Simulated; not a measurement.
# Y3Be: structure types compared, part 2 of 4

Aim: relax 2 candidate structures of Y3Be by the same steps and rank them by energy.

DFT PBE, scalar-relativistic, plane waves, PAW.

## (4) Full relaxation (candidate A)

The input, input.yaml:

```yaml
crystal:
  lattice:
    - [3.4393947829, 1.9857355037, 5.6497580176]
    - [-3.4393947829, 1.9857355037, 5.6497580176]
    - [0.0, -3.9714710075, 5.6497580176]
  atoms:
    - { symbol: "Y", position: [0.5689605824, 0.9310394176, 0.25] }
    - { symbol: "Y", position: [0.25, 0.5689605824, 0.9310394176] }
    - { symbol: "Y", position: [0.9310394176, 0.25, 0.5689605824] }
    - { symbol: "Y", position: [0.4310394176, 0.0689605824, 0.75] }
    - { symbol: "Y", position: [0.75, 0.4310394176, 0.0689605824] }
    - { symbol: "Y", position: [0.0689605824, 0.75, 0.4310394176] }
    - { symbol: Be, position: [0.0, 0.0, 0.0] }
    - { symbol: Be, position: [0.5, 0.5, 0.5] }
basis:
  ecutwfc: 420
kpoints:
  mp_grid: { grid: [6, 6, 6] }
hamiltonian:
  xc: pbe
scf:
  occupations: { method: gaussian, width: 0.1 }
output:
  forces: true
  stress: true
  eigenvalues: true
relax:
  adjacent_minimum: "off"
  f_tol: 0.01
  max_steps: 80
  cell: { stress_tol: 0.05 }
```

Started as:

```bash
dft run input.yaml --threads 1 --pin off --max-ram 2560MiB --backend cpu --events-out ev --progress --plain --runs-dir out
```

The program printed:

```text
Warning: RAYON_NUM_THREADS=1 ignored (pool sized by the plan → 1); use --threads N
Engine: dft, aarch64-unknown-linux-gnu
Pseudopotentials: kind: paw
Pseudopotential: Y, paw, valence charge 11, recommended cutoff 420 eV (normal), Y.paw
Pseudopotential: Be, paw, valence charge 2, recommended cutoff 420 eV (normal), Be.paw
Functional definition: PBE
  parameter kappa = 0.804
  parameter beta = 0.06672455060314922
  exchange = pbe_x(kappa = kappa, mu = beta*pi^2/3)
  correlation = pbe_c(beta = beta)
Crystal: 8 atoms, lattice volume = 231.518 Å³
Basis set: ecut = 420 eV, 4585 PW (Γ), exchange–correlation on 96×96×96 points (8 copies of the dense FFT grid, shifted against one another)
Bands: 43, of which v1, the nominal top of the filled ones, is band 35 counted from 1 (34 counted from 0)
Symmetry: 12 space group operations
Space group: R-3c (ITA 167), of the structure as read, at distance tolerance 6.1e-5 Å
k-points: 32 of 216
Non-local potential: Y, projectors of the file, l = 0: 3, l = 1: 2, l = 2: 2, l = 3: 1
Non-local potential: Be, projectors of the file, l = 0: 2, l = 1: 2, l = 2: 1
PAW form: soft (Blöchl's): semilocal exchange-correlation on the pseudo side does not see the compensation charge
PAW one-centre angular grid: Y, 590 points (default); XC on 64 Gauss nodes
PAW one-centre angular grid: Be, 110 points (default); XC on 64 Gauss nodes
Initial density: superposition of atomic densities (neutral atoms: chi_scale 0, normalization atom), corrected by the library's trained network
Initial wavefunctions: pseudopotential atomic-orbital guess
Functional: x = pbe(κ = 0.804, μ = 0.2195149727645171), c = pbe(β = 0.06672455060314922)
SCF iter   1: F=—  HF=-23275.446875 eV  |F-HF|=—  |Δ(HF+E_count)|=         —  Δρ=3.75e-3  dr2=4.63e-2  ethr=1.77e-3  ⟨swp⟩=7.4  Hψ=6218  notcnv=0
preconditioner: auto → Kerker (q_TF=auto, 2.235 Å⁻¹)  [metal: Δε(μ)=0.003 eV  Ē_g=2.267 eV  σ=0.100 eV  W_gap=0.02  n_scr=52 (ndim 8)  ℏωp=11.4 eV  f_vac=0.000  D(μ)=10.68/eV (n_scr^D=112)]
SCF iter   2: F=—  HF=-23275.444655 eV  |F-HF|=—  |Δ(HF+E_count)|=   2.22e-3  Δρ=2.32e-3  dr2=1.72e-2  ethr=6.62e-5  ⟨swp⟩=1.1  Hψ=1636  notcnv=0  defer=1
SCF iter   3: F=—  HF=-23275.443715 eV  |F-HF|=—  |Δ(HF+E_count)|=   9.40e-4  Δρ=3.69e-4  dr2=4.06e-4  ethr=2.45e-5  ⟨swp⟩=2.0  Hψ=1600  notcnv=0  defer=1
SCF iter   4: F=—  HF=-23275.443697 eV  |F-HF|=—  |Δ(HF+E_count)|=   1.77e-5  Δρ=7.50e-5  dr2=1.39e-5  ethr=5.80e-7  ⟨swp⟩=2.7  Hψ=1990  notcnv=0  defer=1
SCF iter   5: F=—  HF=-23275.443554 eV  |F-HF|=—  |Δ(HF+E_count)|=   1.44e-4  Δρ=1.41e-5  dr2=6.04e-7  ethr=1.98e-8  ⟨swp⟩=2.0  Hψ=1629  notcnv=0  defer=1
SCF iter   6: F=-23275.443554 eV  HF=-23275.443554 eV  |F-HF|=5.50e-9  |Δ(HF+E_count)|=   1.97e-8  Δρ=3.01e-6  dr2=2.78e-8  ethr=1.43e-10  ⟨swp⟩=9.0  Hψ=5106  notcnv=0
SCF 1 converged in 6 iterations: F = -23275.443554 eV  dr2 = 2.78e-8
relax step   1: F+E_penalty+E_count = -23275.44355369 eV  Δ(F+E_penalty+E_count) = +0.000e0 eV  max|allowed force component| = 5.690e-3 eV/Å  Δτ_max = 0.0000 Å  P = +0.077 GPa  Ω = 231.518 Å³  (6 SCF iters, dr2 threshold 1.00e-7 eV, accepted)
Crystal: 8 atoms, lattice volume = 233.595 Å³
Basis set: ecut = 420 eV, 4591 PW (Γ), exchange–correlation on 96×96×96 points (8 copies of the dense FFT grid, shifted against one another)
Initial density: handed on by an earlier stage of this run
Initial wavefunctions: those handed on with the density
iter 1 solved again at ethr=7.95e-6 eV; its pass at ethr=3.10e-3 eV (dr2=5.57e-3 eV) is discarded
SCF iter   1: F=—  HF=-23275.439764 eV  |F-HF|=—  |Δ(HF+E_count)|=         —  Δρ=9.57e-4  dr2=5.49e-3  ethr=7.95e-6  ⟨swp⟩=1.8  Hψ=6275  notcnv=0
preconditioner: auto → Kerker (q_TF=auto, 2.232 Å⁻¹)  [metal: Δε(μ)=0.016 eV  Ē_g=2.267 eV  σ=0.100 eV  W_gap=0.09  n_scr=58 (ndim 8)  ℏωp=11.4 eV  f_vac=0.000  D(μ)=10.47/eV (n_scr^D=88)]
SCF iter   2: F=—  HF=-23275.438934 eV  |F-HF|=—  |Δ(HF+E_count)|=   8.30e-4  Δρ=4.55e-4  dr2=9.99e-4  ethr=7.84e-6  ⟨swp⟩=1.5  Hψ=1431  notcnv=0
SCF iter   3: F=—  HF=-23275.438760 eV  |F-HF|=—  |Δ(HF+E_count)|=   1.74e-4  Δρ=1.15e-4  dr2=4.75e-5  ethr=1.43e-6  ⟨swp⟩=2.0  Hψ=1634  notcnv=0
SCF iter   4: F=—  HF=-23275.438795 eV  |F-HF|=—  |Δ(HF+E_count)|=   3.56e-5  Δρ=2.44e-5  dr2=3.19e-6  ethr=6.78e-8  ⟨swp⟩=2.0  Hψ=1666  notcnv=0
SCF iter   5: F=—  HF=-23275.438614 eV  |F-HF|=—  |Δ(HF+E_count)|=   1.81e-4  Δρ=4.16e-6  dr2=5.48e-8  ethr=4.56e-9  ⟨swp⟩=2.0  Hψ=1700  notcnv=0
SCF iter   6: F=-23275.438614 eV  HF=-23275.438614 eV  |F-HF|=1.46e-9  |Δ(HF+E_count)|=   5.22e-9  Δρ=9.10e-7  dr2=3.62e-9  ethr=6.75e-11  ⟨swp⟩=4.7  Hψ=4297  notcnv=0
SCF 2 converged in 6 iterations: F = -23275.438614 eV  dr2 = 3.62e-9
relax step   2: F+E_penalty+E_count = -23275.43861394 eV  Δ(F+E_penalty+E_count) = +4.940e-3 eV  max|allowed force component| = 7.534e-2 eV/Å  Δτ_max = 0.0209 Å  P = -0.186 GPa  Ω = 233.595 Å³  energy of the carried Pulay correction = -7.640e-5 eV  (6 SCF iters, dr2 threshold 4.73e-8 eV, rejected (line search))
Crystal: 8 atoms, lattice volume = 232.014 Å³
Basis set: ecut = 420 eV, 4573 PW (Γ), exchange–correlation on 96×96×96 points (8 copies of the dense FFT grid, shifted against one another)
iter 1 solved again at ethr=7.11e-6 eV; its pass at ethr=3.10e-3 eV (dr2=4.97e-3 eV) is discarded
SCF iter   1: F=—  HF=-23275.444983 eV  |F-HF|=—  |Δ(HF+E_count)|=         —  Δρ=8.48e-4  dr2=4.58e-3  ethr=7.11e-6  ⟨swp⟩=2.2  Hψ=6109  notcnv=0
preconditioner: auto → Kerker (q_TF=auto, 2.234 Å⁻¹)  [metal: Δε(μ)=0.008 eV  Ē_g=2.264 eV  σ=0.100 eV  W_gap=0.04  n_scr=58 (ndim 8)  ℏωp=11.4 eV  f_vac=0.000  D(μ)=10.73/eV (n_scr^D=112)]
SCF iter   2: F=—  HF=-23275.444286 eV  |F-HF|=—  |Δ(HF+E_count)|=   6.98e-4  Δρ=3.82e-4  dr2=7.44e-4  ethr=6.54e-6  ⟨swp⟩=1.9  Hψ=1508  notcnv=0
SCF iter   3: F=—  HF=-23275.444125 eV  |F-HF|=—  |Δ(HF+E_count)|=   1.60e-4  Δρ=1.03e-4  dr2=3.99e-5  ethr=1.06e-6  ⟨swp⟩=2.0  Hψ=1542  notcnv=0
SCF iter   4: F=—  HF=-23275.444164 eV  |F-HF|=—  |Δ(HF+E_count)|=   3.88e-5  Δρ=2.76e-5  dr2=4.71e-6  ethr=5.71e-8  ⟨swp⟩=2.0  Hψ=1652  notcnv=0
SCF iter   5: F=—  HF=-23275.443976 eV  |F-HF|=—  |Δ(HF+E_count)|=   1.88e-4  Δρ=3.96e-6  dr2=4.45e-8  ethr=6.73e-9  ⟨swp⟩=2.0  Hψ=1732  notcnv=0
SCF iter   6: F=—  HF=-23275.443976 eV  |F-HF|=—  |Δ(HF+E_count)|=   1.16e-8  Δρ=1.06e-6  dr2=3.51e-9  ethr=6.35e-11  ⟨swp⟩=2.0  Hψ=2530  notcnv=0
SCF iter   7: F=—  HF=-23275.443976 eV  |F-HF|=—  |Δ(HF+E_count)|=  6.77e-10  Δρ=3.61e-7  dr2=9.67e-10  ethr=5.02e-12  ⟨swp⟩=3.0  Hψ=2486  notcnv=0
SCF iter   8: F=-23275.443976 eV  HF=-23275.443976 eV  |F-HF|=1.46e-11  |Δ(HF+E_count)|=  1.60e-10  Δρ=8.61e-8  dr2=1.69e-11  ethr=1.00e-12  ⟨swp⟩=2.8  Hψ=4428  notcnv=0
the search or the solves at the SCF's close seem to have found levels that the self-consistency loop had missed (the run counts 1). By its estimate they hold under 1e-12 electrons; where the run keeps them, the occupations were computed again with them
SCF 3 converged in 8 iterations: F = -23275.443976 eV  dr2 = 1.69e-11
relax step   3: F+E_penalty+E_count = -23275.44397607 eV  Δ(F+E_penalty+E_count) = -4.224e-4 eV  max|allowed force component| = 5.659e-3 eV/Å  Δτ_max = 0.0031 Å  P = -0.006 GPa  Ω = 232.014 Å³  energy of the carried Pulay correction = -1.850e-5 eV  (8 SCF iters, accepted)
Crystal: 8 atoms, lattice volume = 231.909 Å³
iter 1 solved again at ethr=9.12e-8 eV; its pass at ethr=3.10e-3 eV (dr2=6.38e-5 eV) is discarded
SCF iter   1: F=—  HF=-23275.444333 eV  |F-HF|=—  |Δ(HF+E_count)|=         —  Δρ=7.87e-5  dr2=3.30e-5  ethr=9.12e-8  ⟨swp⟩=2.8  Hψ=6236  notcnv=0
preconditioner: auto → Kerker (q_TF=auto, 2.235 Å⁻¹)  [metal: Δε(μ)=0.011 eV  Ē_g=2.268 eV  σ=0.100 eV  W_gap=0.06  n_scr=58 (ndim 8)  ℏωp=11.4 eV  f_vac=0.000  D(μ)=10.67/eV (n_scr^D=112)]
SCF iter   2: F=—  HF=-23275.444365 eV  |F-HF|=—  |Δ(HF+E_count)|=   3.26e-5  Δρ=4.01e-5  dr2=5.69e-6  ethr=4.71e-8  ⟨swp⟩=1.9  Hψ=1545  notcnv=0
SCF iter   3: F=—  HF=-23275.444179 eV  |F-HF|=—  |Δ(HF+E_count)|=   1.87e-4  Δρ=1.26e-5  dr2=4.20e-7  ethr=8.13e-9  ⟨swp⟩=1.9  Hψ=1546  notcnv=0
SCF iter   4: F=—  HF=-23275.444179 eV  |F-HF|=—  |Δ(HF+E_count)|=   4.76e-8  Δρ=2.35e-6  dr2=3.19e-8  ethr=6.00e-10  ⟨swp⟩=2.0  Hψ=1667  notcnv=0
SCF iter   5: F=-23275.444179 eV  HF=-23275.444179 eV  |F-HF|=6.91e-11  |Δ(HF+E_count)|=   6.26e-9  Δρ=4.56e-7  dr2=5.83e-10  ethr=2.01e-11  ⟨swp⟩=4.1  Hψ=4135  notcnv=0
SCF 4 converged in 5 iterations: F = -23275.444179 eV  dr2 = 5.83e-10
relax step   4: F+E_penalty+E_count = -23275.44417859 eV  Δ(F+E_penalty+E_count) = -2.025e-4 eV  max|allowed force component| = 3.019e-3 eV/Å  Δτ_max = 0.0009 Å  P = -0.002 GPa  Ω = 231.909 Å³  energy of the carried Pulay correction = -1.525e-5 eV  (5 SCF iters, dr2 threshold 1.41e-8 eV, accepted)
Crystal: 8 atoms, lattice volume = 231.818 Å³
iter 1 solved again at ethr=1.27e-7 eV; its pass at ethr=3.10e-3 eV (dr2=8.90e-5 eV) is discarded
SCF iter   1: F=—  HF=-23275.444411 eV  |F-HF|=—  |Δ(HF+E_count)|=         —  Δρ=9.39e-5  dr2=5.31e-5  ethr=1.27e-7  ⟨swp⟩=2.6  Hψ=6224  notcnv=0
preconditioner: auto → Kerker (q_TF=auto, 2.235 Å⁻¹)  [metal: Δε(μ)=0.012 eV  Ē_g=2.270 eV  σ=0.100 eV  W_gap=0.07  n_scr=58 (ndim 8)  ℏωp=11.4 eV  f_vac=0.000  D(μ)=10.62/eV (n_scr^D=88)]
SCF iter   2: F=—  HF=-23275.444447 eV  |F-HF|=—  |Δ(HF+E_count)|=   3.58e-5  Δρ=4.55e-5  dr2=8.48e-6  ethr=7.58e-8  ⟨swp⟩=1.9  Hψ=1543  notcnv=0
SCF iter   3: F=—  HF=-23275.444439 eV  |F-HF|=—  |Δ(HF+E_count)|=   7.41e-6  Δρ=1.41e-5  dr2=5.25e-7  ethr=1.21e-8  ⟨swp⟩=1.9  Hψ=1556  notcnv=0
SCF iter   4: F=—  HF=-23275.444256 eV  |F-HF|=—  |Δ(HF+E_count)|=   1.84e-4  Δρ=2.85e-6  dr2=5.15e-8  ethr=7.51e-10  ⟨swp⟩=2.0  Hψ=1697  notcnv=0
SCF iter   5: F=—  HF=-23275.444256 eV  |F-HF|=—  |Δ(HF+E_count)|=   9.62e-9  Δρ=5.78e-7  dr2=1.04e-9  ethr=7.35e-11  ⟨swp⟩=2.0  Hψ=1733  notcnv=0
SCF iter   6: F=—  HF=-23275.444256 eV  |F-HF|=—  |Δ(HF+E_count)|=  1.49e-10  Δρ=1.63e-7  dr2=1.06e-10  ethr=1.00e-12  ⟨swp⟩=4.8  Hψ=4785  notcnv=0
SCF iter   7: F=-23275.444256 eV  HF=-23275.444256 eV  |F-HF|=0.00e0  |Δ(HF+E_count)|=  7.28e-12  Δρ=3.20e-8  dr2=3.60e-12  ethr=1.00e-12  ⟨swp⟩=4.0  Hψ=3844  notcnv=0
SCF 5 converged in 7 iterations: F = -23275.444256 eV  dr2 = 3.60e-12
relax step   5: F+E_penalty+E_count = -23275.44425567 eV  Δ(F+E_penalty+E_count) = -7.708e-5 eV  max|allowed force component| = 5.049e-4 eV/Å  Δτ_max = 0.0011 Å  P = -0.003 GPa  Ω = 231.818 Å³  energy of the carried Pulay correction = -1.255e-5 eV  (7 SCF iters, accepted)
Initial wavefunctions: pseudopotential atomic-orbital guess (no wavefunctions were taken with the density)
iter 1 solved again at ethr=2.36e-7 eV; its pass at ethr=3.10e-3 eV (dr2=1.65e-4 eV) is discarded
SCF iter   1: F=—  HF=-23275.444409 eV  |F-HF|=—  |Δ(HF+E_count)|=         —  Δρ=4.06e-6  dr2=3.00e-9  ethr=2.36e-7  ⟨swp⟩=3.4  Hψ=9556  notcnv=0
eigensolver tolerance schedule: the retry pair's looser diagonalisation over-reported the residual by 55086.06 of it (diagonalisation noise at an unbounded share of the residual, at the tolerance the schedule requests for it); recorded, not acted on — ethr = c·dr2/N_el stays at c = 1.0e-1
preconditioner: auto → Kerker (q_TF=auto, 2.235 Å⁻¹)  [metal: Δε(μ)=0.013 eV  Ē_g=2.270 eV  σ=0.100 eV  W_gap=0.07  n_scr=58 (ndim 8)  ℏωp=11.4 eV  f_vac=0.000  D(μ)=10.62/eV (n_scr^D=88)]
SCF iter   2: F=—  HF=-23275.444268 eV  |F-HF|=—  |Δ(HF+E_count)|=   1.41e-4  Δρ=2.06e-6  dr2=9.78e-10  ethr=4.29e-12  ⟨swp⟩=3.1  Hψ=3009  notcnv=0
SCF iter   3: F=—  HF=-23275.444268 eV  |F-HF|=—  |Δ(HF+E_count)|=   2.94e-8  Δρ=9.32e-7  dr2=1.43e-10  ethr=1.40e-12  ⟨swp⟩=1.9  Hψ=1483  notcnv=0
SCF iter   4: F=-23275.444268 eV  HF=-23275.444268 eV  |F-HF|=7.28e-12  |Δ(HF+E_count)|=   7.48e-9  Δρ=3.74e-8  dr2=3.81e-12  ethr=1.00e-12  ⟨swp⟩=5.1  Hψ=4396  notcnv=0
SCF 6 converged in 4 iterations: F = -23275.444268 eV  dr2 = 3.81e-12
relax step   6: F+E_penalty+E_count = -23275.44426821 eV  Δ(F+E_penalty+E_count) = -1.254e-5 eV  max|allowed force component| = 5.065e-4 eV/Å  Δτ_max = 0.0000 Å  P = -0.003 GPa  Ω = 231.818 Å³  stress off target by 3.30e-3 GPa  SCF on the basis re-selected at this cell (its energy is not comparable with the rows above)  (4 SCF iters)
basis re-selected at this cell: Δ(F+E_penalty+E_count) = -1.254e-5 eV, ΔP = +0.000 GPa vs the last step (what re-selecting the basis moved, of the pressure what is left beyond the Pulay correction that the steps carried, after the strain that the cell walked since its last selection, with what the two solves' SCF thresholds leave and, on support functions, any second-order correction that the steps lacked; it is no measure of the basis error at this ecutwfc). This SCF's stress stands 3.30e-3 GPa from its target on what of the cell is left free (relax.cell.stress_tol is 5.00e-2 GPa) and its largest allowed force component is 5.07e-4 eV/Å (relax.f_tol is 1.00e-2 eV/Å): within both
SCF converged after 4 iterations
Free energy (F): -23275.444268 eV
Harris-Foulkes:  -23275.444268 eV  (|F-HF|=7.28e-12)
Internal energy: -23275.391188 eV  (E = F + TS)
E sigma→0 (E₀):  -23275.417728 eV
Entropy (-TS):   -0.053080 eV (-6.635 meV/atom)
Fermi energy:    8.103296 eV
--- Per-component energies (eV) ---
  E_band       = -792.217816
  E_kinetic    = 1858.408256
  E_local      = -3930.457860  (includes V_loc(G=0)·N_el)
  E_nonlocal   = 310.388441
  E_hartree    = 1259.238430
  E_xc         = -1072.626588
  E_vxc        = -1226.701589  (∫ρ·V_xc dr)
  E_paw        = -17071.284122  (= ΣΔE_a)
  E_vpaw       = -322.331949  (= ΣTr[D̂ρ^β])
  E_aug_tail   = 0.000019  (compensation charges beyond the density's cutoff)
  E_ewald      = -4629.057765
  E_smearing   = -0.053080  (= −TS)
  E_closure    = 0.000000  (closes the sum)
  Σ components = -23275.444268   (vs F -23275.444268, Δ=0.00e0)
--- Forces (eV/Å), atoms counted from 1 ---
  atom   1  Y      0.00050652     0.00000000    -0.00000000
  atom   2  Y     -0.00025326     0.00043866     0.00000000
  atom   3  Y     -0.00025326    -0.00043866    -0.00000000
  atom   4  Y     -0.00050652    -0.00000000     0.00000000
  atom   5  Y      0.00025326    -0.00043866    -0.00000000
  atom   6  Y      0.00025326     0.00043866     0.00000000
  atom   7  Be     0.00000000     0.00000000    -0.00000000
  atom   8  Be    -0.00000000     0.00000000     0.00000000
  max |Σ_I F_I| component: 5.75e-18 eV/Å
--- Stress (GPa, compression-positive) ---
       -0.003049      -0.000000       0.000000
       -0.000000      -0.003049       0.000000
        0.000000       0.000000      -0.003298
  P = ⅓ Tr σ = -0.0031 GPa (-0.031 kbar)
--- Band table (eV; the first three rows and the last of 32) ---
  k-point 0: bands = ["-34.5762", "-34.5384", "-34.5384", "-34.5325", "-34.5325", "-34.5214", "-14.8222", "-14.7523", "-14.7523", "-14.6366", "-14.6366", "-14.6222", "-14.5651", "-14.5412", "-14.5047", "-14.4825", "-14.4825", "-14.4728", "-14.4728", "-14.3882", "-14.3882", "-14.3839", "-14.3839", "-14.3465", "3.0160", "5.5668", "6.1293", "6.7833", "6.7833", "6.8324", "7.4274", "7.6003", "7.6003", "7.7142", "7.7233", "7.7233", "8.8190", "8.8190", "8.9826", "9.1308", "9.2734", "9.2734", "10.2157"]
  k-point 1: bands = ["-34.5737", "-34.5412", "-34.5386", "-34.5330", "-34.5312", "-34.5218", "-14.8108", "-14.7558", "-14.7511", "-14.6479", "-14.6310", "-14.6096", "-14.5444", "-14.5266", "-14.5065", "-14.4918", "-14.4859", "-14.4819", "-14.4723", "-14.4152", "-14.3960", "-14.3784", "-14.3777", "-14.3535", "3.1726", "5.3693", "6.2597", "6.3727", "6.7222", "7.1286", "7.2312", "7.3420", "7.7024", "7.7494", "7.9275", "8.0286", "8.7565", "8.8068", "8.8197", "9.0193", "9.1674", "9.4231", "9.9696"]
  k-point 2: bands = ["-34.5669", "-34.5483", "-34.5382", "-34.5346", "-34.5283", "-34.5232", "-14.7891", "-14.7643", "-14.7351", "-14.6679", "-14.6042", "-14.5827", "-14.5419", "-14.5172", "-14.5084", "-14.4946", "-14.4929", "-14.4708", "-14.4704", "-14.4616", "-14.4080", "-14.3918", "-14.3745", "-14.3643", "3.6123", "4.8836", "6.0758", "6.3417", "6.5611", "7.0316", "7.1952", "7.6227", "7.7217", "7.8148", "8.0414", "8.3518", "8.3952", "8.5880", "8.8454", "8.8846", "9.2367", "9.4223", "9.5397"]
  k-point 31: bands = ["-34.5489", "-34.5489", "-34.5355", "-34.5355", "-34.5355", "-34.5355", "-14.6592", "-14.6592", "-14.6510", "-14.6510", "-14.6510", "-14.6510", "-14.5864", "-14.5864", "-14.4887", "-14.4887", "-14.4887", "-14.4887", "-14.4605", "-14.4605", "-14.4204", "-14.4204", "-14.4204", "-14.4204", "4.2515", "4.2515", "6.3830", "6.3830", "6.9392", "6.9392", "6.9392", "6.9392", "7.6780", "7.6780", "8.3962", "8.3962", "8.3962", "8.3962", "9.0317", "9.0317", "9.4152", "9.4152", "9.4152"]
--- Relaxed structure (5 steps of the walk, 4 accepted, 1 SCFs on fresh bases) ---
  F+E_penalty+E_count = -23275.44426821 eV   max|allowed force component| = 5.065e-4 eV/Å   (the final SCF, on the basis selected at the relaxed cell)
  cell:  # Å, volume = 231.8177 Å³
    - [3.449089378405215, 1.9913326810647352, 5.625317105457203]
    - [-3.449089378405215, 1.9913326810647352, 5.625317105457203]
    - [1.388105042852224e-33, -3.9826653621792545, 5.6253171054395805]
  atoms:
    - { symbol: Y, position: [0.5691184554709002, 0.9308815445290995, 0.24999999999999994] }
    - { symbol: Y, position: [0.24999999999999978, 0.5691184554709001, 0.9308815445290994] }
    - { symbol: Y, position: [0.9308815445290997, 0.24999999999999994, 0.5691184554709003] }
    - { symbol: Y, position: [0.43088154452909966, 0.06911845547090029, 0.75] }
    - { symbol: Y, position: [0.75, 0.43088154452909966, 0.06911845547090029] }
    - { symbol: Y, position: [0.06911845547090018, 0.75, 0.43088154452909966] }
    - { symbol: Be, position: [-1.0155743006812194e-20, 5.605782507535964e-21, 4.549960499272927e-21] }
    - { symbol: Be, position: [0.49999999999999994, 0.49999999999999994, 0.5] }
```

It took 2.1 min on 1 thread of Arm Neoverse V1, shared host; peak memory 0.59 GiB.

Step by step:

```
step  E - E(step 1) (eV/cell)  largest force component (eV/Å)  pressure (GPa)  volume (Å³)
   1                   0.0000                          0.0057            0.08       231.52
   2                   0.0049                          0.0753           -0.19       233.60
   3                  -0.0004                          0.0057           -0.01       232.01
   4                  -0.0006                          0.0030            0.00       231.91
   5                  -0.0007                          0.0005            0.00       231.82
   6                  -0.0007                          0.0005            0.00       231.82
```

Step 1 is the start. Step 6 repeats the geometry before it on a plane-wave basis chosen anew for that cell, so its energy need not be comparable with the rows above. Step 2 was tried and not accepted.

Lengths and angles in the start's conventional setting:

|  | before | after | change |
| --- | --- | --- | --- |
| a (Å) | 6.879 | 6.898 | +0.3 % |
| b (Å) | 6.879 | 6.898 | +0.3 % |
| c (Å) | 16.949 | 16.876 | -0.4 % |
| volume (Å³/atom) | 28.94 | 28.98 | +0.1 % |
| shortest distance (Å) | 2.737 | 2.739 | +0.1 % |
| space group (0.01 Å) | R-3c | R-3c | same |

The run keeps the 12 symmetry operations of the start, so it could not have lowered the symmetry.

(Part 2 of 4 ends here.)
